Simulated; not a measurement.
# GaTeCl3: one candidate structure, part 3 of 3

Where does GaTeCl3 go from the start given, tetragonal perovskite type (P4mm, No. 99)?

DFT PBE, scalar-relativistic, plane waves, PAW.

**4. The relaxation**

The input, input.yaml:

```yaml
crystal:
  lattice:
    - [4.525758042, 0.0, 0.0]
    - [0.0, 4.525758042, 0.0]
    - [0.0, 0.0, 7.9132913804]
  atoms:
    - { symbol: Ga, position: [0.5, 0.5, 0.606435326] }
    - { symbol: Te, position: [0.0, 0.0, 0.9487953453] }
    - { symbol: Cl, position: [0.5, 0.5, 0.8927087039] }
    - { symbol: Cl, position: [0.0, 0.5, 0.5060303124] }
    - { symbol: Cl, position: [0.5, 0.0, 0.5060303124] }
basis:
  ecutwfc: 420
kpoints:
  mp_grid: { grid: [8, 8, 6] }
hamiltonian:
  xc: pbe
scf:
  occupations: { method: gaussian, width: 0.1 }
output:
  forces: true
  stress: true
  eigenvalues: true
relax:
  adjacent_minimum: "off"
  f_tol: 0.01
  max_steps: 80
  cell: { stress_tol: 0.05 }
```

Command:

```console
> dft run input.yaml --threads 1 --pin off --max-ram 2560MiB --backend cpu --events-out ev --progress --plain --runs-dir out
```

Standard output, shortened:

```text
Warning: RAYON_NUM_THREADS=1 ignored (pool sized by the plan → 1); use --threads N
[...]
Pseudopotentials: kind: paw
Pseudopotential: Ga, paw, valence charge 13, recommended cutoff 420 eV (normal), Ga.paw
Pseudopotential: Te, paw, valence charge 16, recommended cutoff 420 eV (normal), Te.paw
Pseudopotential: Cl, paw, valence charge 7, recommended cutoff 420 eV (normal), Cl.paw
Functional definition: PBE
[...]
Crystal: 5 atoms, lattice volume = 162.084 Å³
[...]
  cell:  # Å, volume = 162.8621 Å³
    - [4.530442574445476, 0.0, -1.0551053195232003e-32]
    - [0.0, 4.530442574445476, 0.0]
    - [-1.8448524540890887e-32, 0.0, 7.934853112506292]
  atoms:
    - { symbol: Ga, position: [0.5, 0.5, 0.6050084518692403] }
    - { symbol: Te, position: [4.46826017396402e-34, 0.0, 0.9416649759835235] }
    - { symbol: Cl, position: [0.5, 0.5, 0.8952753208926958] }
    - { symbol: Cl, position: [1.3404780521892056e-33, 0.5, 0.5090256256272698] }
    - { symbol: Cl, position: [0.5, 0.0, 0.5090256256272698] }
```

Wall time 3.5 min (1 thread of Arm Neoverse N1, shared host); peak memory 0.53 GiB.

The steps of the relaxation:

| step | E - E(step 1) (eV/cell) | largest force component (eV/Å) | pressure (GPa) | volume (Å³) |
| --- | --- | --- | --- | --- |
| 1 | 0.0000 | 0.3246 | 0.08 | 162.08 |
| 2 | -0.0064 | 0.1845 | 0.02 | 162.97 |
| 3 | -0.0084 | 0.0070 | 0.00 | 162.86 |
| 4 | -0.0085 | 0.0067 | 0.00 | 162.86 |

Step 1 is the start. Step 4 repeats the geometry before it on a plane-wave basis chosen anew for that cell, so its energy need not be comparable with the rows above.

|  | before | after | change |
| --- | --- | --- | --- |
| a (Å) | 4.526 | 4.530 | +0.1 % |
| b (Å) | 4.526 | 4.530 | +0.1 % |
| c (Å) | 7.913 | 7.935 | +0.3 % |
| volume (Å³/atom) | 32.42 | 32.57 | +0.5 % |
| shortest distance (Å) | 2.265 | 2.303 | +1.7 % |
| space group (0.01 Å) | P4mm | P4mm | same |

Forces and stress were held to the start's 8 operations: a distortion of lower symmetry was not tested.

**5. Changing settings: xc_grid 1, ecutrho_ratio 6**

The input, input.yaml:

```yaml
crystal:
  lattice:
    - [4.5304425744, 0.0, 0.0]
    - [0.0, 4.5304425744, 0.0]
    - [0.0, 0.0, 7.9348531125]
  atoms:
    - { symbol: Ga, position: [0.5, 0.5, 0.6050084519] }
    - { symbol: Te, position: [0.0, 0.0, 0.941664976] }
    - { symbol: Cl, position: [0.5, 0.5, 0.8952753209] }
    - { symbol: Cl, position: [0.0, 0.5, 0.5090256256] }
    - { symbol: Cl, position: [0.5, 0.0, 0.5090256256] }
basis:
  ecutwfc: 420
  xc_grid: 1
  ecutrho_ratio: 6
kpoints:
  mp_grid: { grid: [8, 8, 6] }
hamiltonian:
  xc: pbe
scf:
  occupations: { method: gaussian, width: 0.1 }
output:
  forces: true
  eigenvalues: true
  stress: true
```

Command:

```console
> dft run input.yaml --threads 1 --pin off --max-ram 2560MiB --backend cpu --events-out ev --progress --plain --runs-dir out
```

Standard output, shortened:

```text
Warning: RAYON_NUM_THREADS=1 ignored (pool sized by the plan → 1); use --threads N
[...]
[... 5 set-up lines as earlier in the session ...]
[...]
Crystal: 5 atoms, lattice volume = 162.862 Å³
[...]
  atom   2  Te    -0.00000000    -0.00000000     0.00043921
  atom   3  Cl    -0.00000000     0.00000000    -0.00673208
  atom   4  Cl     0.00000000    -0.00000000     0.00466577
  atom   5  Cl    -0.00000000     0.00000000     0.00466577
[...]
--- Stress (GPa, compression-positive) ---
       -0.003815      -0.000000       0.000000
       -0.000000      -0.003815      -0.000000
        0.000000      -0.000000       0.009320
  P = ⅓ Tr σ = 0.0006 GPa (0.006 kbar)
--- Band table (eV; the first three rows and the last of 60) ---
[...]
```

Wall time 38 s (1 thread of Arm Neoverse N1, shared host); peak memory 0.53 GiB.

```
    run     ending  energy change  pressure (GPa)  gap (eV)  force (eV/Å)  cycles     time
 step 4  converged              0             0.0      0.00          0.01       -  3.5 min
variant  converged   0.0 meV/atom             0.0      0.00          0.01       7     38 s
```

Changing the numerical grids leaves the energy as it was (0.0 meV/atom).

**6. Results**

This closing draws on all 3 parts. Changes of volume or cell count from the first structure of part 1.

Formation energies count from the elements, computed with the same settings in runs not shown here.

| quantity | value |
| --- | --- |
| cell | a = 4.530 Å, b = 4.530 Å, c = 7.935 Å, α = 90.00°, β = 90.00°, γ = 90.00° |
| space group | P4mm (No. 99) |
| volume | 32.57 Å³/atom |
| gap on the mesh | none (metal) |
| formation energy from the elements | -0.321 eV/atom |

In words: The space group stayed P4mm, and from the first guess the volume went from 22.03 to 32.57 Å³/atom. With -0.32 eV/atom it lies under the elements, which doesn't yet make it stable against other compounds of them. Spin-orbit coupling is left out for Te. Layers here are held mostly by dispersion, which this level lacks, so their spacing and the stiffness across them are unreliable there.
